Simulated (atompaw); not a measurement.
**Pseudopotential generation for arsenic: PAW (atompaw), PBE**

Task: generate the file, and judge it by its logarithmic derivatives, its ghosts and its cutoff.

Method: atompaw 4.2.0.5, PBE, scalar-relativistic.

### Step 1. Starting point

Typed settings, in words:

```json
{
 "element": "arsenic (As, Z = 33)",
 "type": "PAW",
 "frozen core": "[Ar]",
 "valence charge": "15",
 "reference configuration": "3d10 4s2 4p1 (charge +2)",
 "partial waves": "4s (bound): rc 1.85 bohr; 4s channel at 0.1 Ry: rc 1.65 bohr; 4p (bound): rc 1.85 bohr; 4p channel at -0.35 Ry: rc 1.85 bohr; 3d (bound): rc 0.60 bohr; 3d channel at 0.1 Ry: rc 0.60 bohr",
 "local potential": "troulliermartins scheme with l = 3 at 0 Ry, radius 1.85 bohr",
 "core correction": "smooth core density matched at 1.05 bohr",
 "augmentation charge": "sinc compensation charge, radius 1.55 bohr; PAW radius 1.85 bohr; waves and projectors: custom rrkj vanderbiltortho"
}
```

### Step 2. Generation

As.input

```
As 33
GGA-PBE scalarrelativistic loggrid 1500 logderivrange -7 5 301
4 4 3 0 0 0
4 1 1
0 0 0
c
c
c
v
c
c
v
v
2
1.85 1.55 1.85 1.05
y
0.1
n
y
-0.35
n
y
0.1
n
custom rrkj vanderbiltortho sinc
3 0 troulliermartins
1.85
1.65
1.85
1.85
0.60
0.60
PWSCFOUT
UPFDX 0.0125d0 UPFXMIN -7.d0 UPFZMESH 33.d0
END
```

Started as:

```sh
$ atompaw < As.input > As.log
```

What the program wrote to the file As (summary file):

```text
 Completed calculations for As (AE)

 Exchange-correlation type: GGA, Perdew-Burke-Ernzerhof

 Radial integration grid is logarithmic 
 r0 =   2.5579037E-04 h =   8.4410822E-03   n =      1500 rmax =   8.0000000E+01

 Scalar relativistic calculation

 AEatom converged in  29 iterations
   nz     =  33.00
   delta  =       5.825245768193E-17

 All Electron Orbital energies:         
  n  l      occupancy      energy
  1  0      2.0000000E+00 -8.6296489E+02
  2  0      2.0000000E+00 -1.1085215E+02
  3  0      2.0000000E+00 -1.5556978E+01
  4  0      2.0000000E+00 -2.4583655E+00
  2  1      6.0000000E+00 -9.7396263E+01
  3  1      6.0000000E+00 -1.1394576E+01
  4  1      1.0000000E+00 -1.6661391E+00
  3  2      1.0000000E+01 -4.5523898E+00

 Total energy
   Total                    :    -4519.62364683734631

 ---
 Completed calculations for As (SC)

 Exchange-correlation type: GGA, Perdew-Burke-Ernzerhof

 Radial integration grid is logarithmic 
 r0 =   2.5579037E-04 h =   8.4410822E-03   n =      1500 rmax =   8.0000000E+01

 Scalar relativistic calculation

 SCatom converged in   1 iterations
   nz     =  33.00
   delta  =       8.157241113651E-17

 Valence Electron Orbital energies:         
  n  l      occupancy      energy
   4  0      2.0000000E+00 -2.4583655E+00
   4  1      1.0000000E+00 -1.6661391E+00
   3  2      1.0000000E+01 -4.5523898E+00

 Total energy
   Total                    :    -4519.62364683576106
   Valence                  :     -354.41858551501502

 PAW parameters: 
       lmax =            2
         rc =    1.8536732446462088     
        irc =         1054
   rc_shape =    1.5525204698859403     
    rc_vloc =    1.8536732446462088     
    rc_core =    1.0528615751310173     
   Vloc: Norm-conserving Troullier-Martins with l= 3;e=   0.0000E+00
   Projector type: RRKJ pseudization + Vanderbilt ortho.
   Sinc^2 compensation charge shape zeroed at   1.5525E+00

 Number of basis functions     6
 No.   n  nodes  l      Energy         Cp coeff         Occ
  1    4    3    0   -0.2458366E+01  0.1706936E+02  0.2000000E+01
  2  999    4    0    0.1000000E+00  0.4134772E+00  0.0000000E+00
  3    4    2    1   -0.1666139E+01  0.1571357E+03  0.1000000E+01
  4  999    3    1   -0.3500000E+00  0.3361298E+02  0.0000000E+00
  5    3    0    2   -0.4552390E+01  0.7863991E+01  0.1000000E+02
  6  999    1    2    0.1000000E+00  0.4171969E+02  0.0000000E+00

 Eigenvalues of overlap operator (in the basis of projectors):
    1        2.96286415E-02
    2        4.32909061E-01
    3        1.94158581E+00
    4        1.16824512E+02
    5        3.26679795E+02
    6        1.44080168E+03

 Orbital leakage outside PAW augmentation regions
   orb  is_core?  %out_of_sphere
   1 0    T          -0.00
   2 0    T          -0.00
   3 0    T           0.02
   4 0    F          42.53
   2 1    T           0.00
   3 1    T           0.06
   4 1    F          60.90
   3 2    F           0.80

 Summary of PAW energies
   Total valence energy     :   -354.41860736767569
   Smooth energy            :    200.64241709293205
   One center               :   -555.06102446060777
   Smooth kinetic           :    255.12601751324038
   Vloc energy              :    -32.73364555536094
   Smooth exch-corr         :    -33.71011311689954
   One-center xc            :   -132.38079408720517
```

It took 2 s on 1 thread of Intel Xeon 6975P-C, shared host.

Partial waves on a coarse radial grid (AE all-electron, PS pseudo):

| r (bohr) | 3d AE | 3d PS |
| --- | --- | --- |
| 0.071 | 0.0900 | 0.0201 |
| 0.142 | 0.3737 | 0.1434 |
| 0.213 | 0.6952 | 0.3993 |
| 0.285 | 0.9539 | 0.7285 |
| 0.356 | 1.1153 | 1.0105 |
| 0.427 | 1.1919 | 1.1706 |
| 0.498 | 1.2033 | 1.2060 |
| 0.569 | 1.1704 | 1.1708 |
| 0.640 | 1.1103 | 1.1103 |
| 0.712 | 1.0339 | 1.0339 |
| 0.783 | 0.9520 | 0.9520 |
| 0.854 | 0.8686 | 0.8686 |
| 0.925 | 0.7872 | 0.7872 |
| 0.996 | 0.7098 | 0.7098 |
| 1.067 | 0.6374 | 0.6374 |
| 1.138 | 0.5705 | 0.5705 |
| 1.210 | 0.5086 | 0.5086 |
| 1.281 | 0.4531 | 0.4531 |
| 1.352 | 0.4030 | 0.4030 |
| 1.423 | 0.3579 | 0.3579 |
| 1.494 | 0.3175 | 0.3175 |
| 1.565 | 0.2813 | 0.2813 |
| 1.637 | 0.2486 | 0.2486 |
| 1.708 | 0.2198 | 0.2198 |
| 1.779 | 0.1942 | 0.1942 |
| 1.850 | 0.1714 | 0.1714 |

### Step 3. Does it scatter like the atom?

Taken from the files of the generation run. The phase is arctan(r·u′/u) with u = r·R, unwrapped, with energies in Ry. A pole is an energy at which the radial function vanishes at the test radius. The pseudo phase is shifted by a multiple of π to meet the all-electron one at the reference energy. Levels narrower than the energy grid can be missing from the poles. The last column is the largest difference on the grid between −1 and +1 Ry.

| channel | radius (bohr) | reference (Ry) | poles AE | poles PS | window around the reference with phases within 0.05 rad (Ry) | largest difference near zero (rad) |
| --- | --- | --- | --- | --- | --- | --- |
| s | 1.85 | -2.46 | 0.82 | 0.82 | below 4.5 | 0.000 |
| p | 1.85 | -1.67 | 2.53 | 2.51 | the whole range | 0.000 |
| d | 1.85 | -4.55 | -4.45 | -4.45 | the whole range | 0.001 |

Phases (rad) along the scan:

| E (Ry) | d AE | d PS | s AE | s PS |
| --- | --- | --- | --- | --- |
| -7.00 | 1.334 | 1.334 | 1.275 | 1.274 |
| -6.52 | 1.320 | 1.320 | 1.251 | 1.250 |
| -6.04 | 1.300 | 1.300 | 1.221 | 1.220 |
| -5.56 | 1.269 | 1.270 | 1.181 | 1.181 |
| -5.08 | 1.194 | 1.195 | 1.127 | 1.126 |
| -4.60 | -0.867 | -0.866 | 1.047 | 1.047 |
| -4.12 | -1.755 | -1.754 | 0.921 | 0.921 |
| -3.64 | -1.825 | -1.825 | 0.700 | 0.700 |
| -3.16 | -1.868 | -1.867 | 0.281 | 0.281 |
| -2.68 | -1.908 | -1.908 | -0.361 | -0.361 |
| -2.20 | -1.954 | -1.954 | -0.879 | -0.879 |
| -1.72 | -2.013 | -2.013 | -1.159 | -1.159 |
| -1.24 | -2.093 | -2.093 | -1.313 | -1.314 |
| -0.76 | -2.212 | -2.211 | -1.409 | -1.409 |
| -0.28 | -2.403 | -2.403 | -1.474 | -1.474 |
| 0.20 | -2.732 | -2.732 | -1.522 | -1.522 |
| 0.68 | -3.245 | -3.244 | -1.561 | -1.561 |
| 1.16 | -3.769 | -3.768 | -1.593 | -1.593 |
| 1.64 | -4.113 | -4.111 | -1.621 | -1.621 |
| 2.12 | -4.313 | -4.311 | -1.647 | -1.648 |
| 2.60 | -4.436 | -4.434 | -1.672 | -1.674 |
| 3.08 | -4.519 | -4.516 | -1.698 | -1.702 |
| 3.56 | -4.578 | -4.576 | -1.725 | -1.733 |
| 4.04 | -4.624 | -4.621 | -1.754 | -1.773 |
| 4.52 | -4.661 | -4.657 | -1.788 | -1.842 |
| 5.00 | -4.692 | -4.688 | -1.829 | -2.302 |

### Step 4. Plane-wave convergence, by spherical Bessel functions

A separate test, outside the generator: the pseudo-atom's Hamiltonian at the reference potential is diagonalised in spherical Bessel functions j_l(qr) that vanish at 20 bohr, with q² up to the cutoff.

All-electron valence levels (Ry): 4s -2.4584, 4p -1.6661, 3d -4.5524. The lowest levels of each channel (Ry) by cutoff; the last column sums, over occupied levels, occupation times the distance from the level at 400 Ry. A positive value at high cutoff is not a bound level.

| cutoff (Ry) | s #1 | p #1 | d #1 | f #1 | Σ f·Δε (mRy) |
| --- | --- | --- | --- | --- | --- |
| 8 | -2.4577 | -1.6603 | -0.8740 | -0.2999 | 36769.6 |
| 25 | -2.4584 | -1.6661 | -1.1522 | -0.3009 | 33980.8 |
| 50 | -2.4584 | -1.6662 | -1.4626 | -0.3009 | 30876.0 |
| 100 | -2.4584 | -1.6662 | -2.4510 | -0.3009 | 20992.5 |
| 180 | -2.4584 | -1.6662 | -4.2951 | -0.3009 | 2551.0 |
| 400 | -2.4584 | -1.6662 | -4.5502 | -0.3009 | 0.0 |

The sum stays within 10 mRy only somewhere over 300 Ry and within 1 mRy only somewhere over 300 Ry. The sum leaves out empty levels, which can need more. Ghost test: no level below the all-electron spectrum of its channel (s, p, d, f tested).

### Step 5. Results

```
                                                quantity                        value
               cutoffs for 10 and 1 mRy, occupied levels  over 300 Ry and over 300 Ry
                                            bound ghosts                   none found
largest phase difference near zero energy, channels read                    0.001 rad
         lowest eigenvalue of the overlap (Bessel basis)                    0.601 (p)
        share of valence orbitals outside the PAW sphere     4s 43 %, 4p 61 %, 3d 1 %
                                                UPF file                      written
```

What this shows: It counts as very hard, with over 300 Ry needed at the looser tolerance. The slowest occupied level is 3d: taken alone it needs over 300 Ry to come within 1 mRy, against 12 Ry for 4p. No bound ghost shows below the valence levels. Near zero energy the phases of the channels with partial waves agree within 0.001 rad. These are tests on the free atom; a crystal test is still owed.
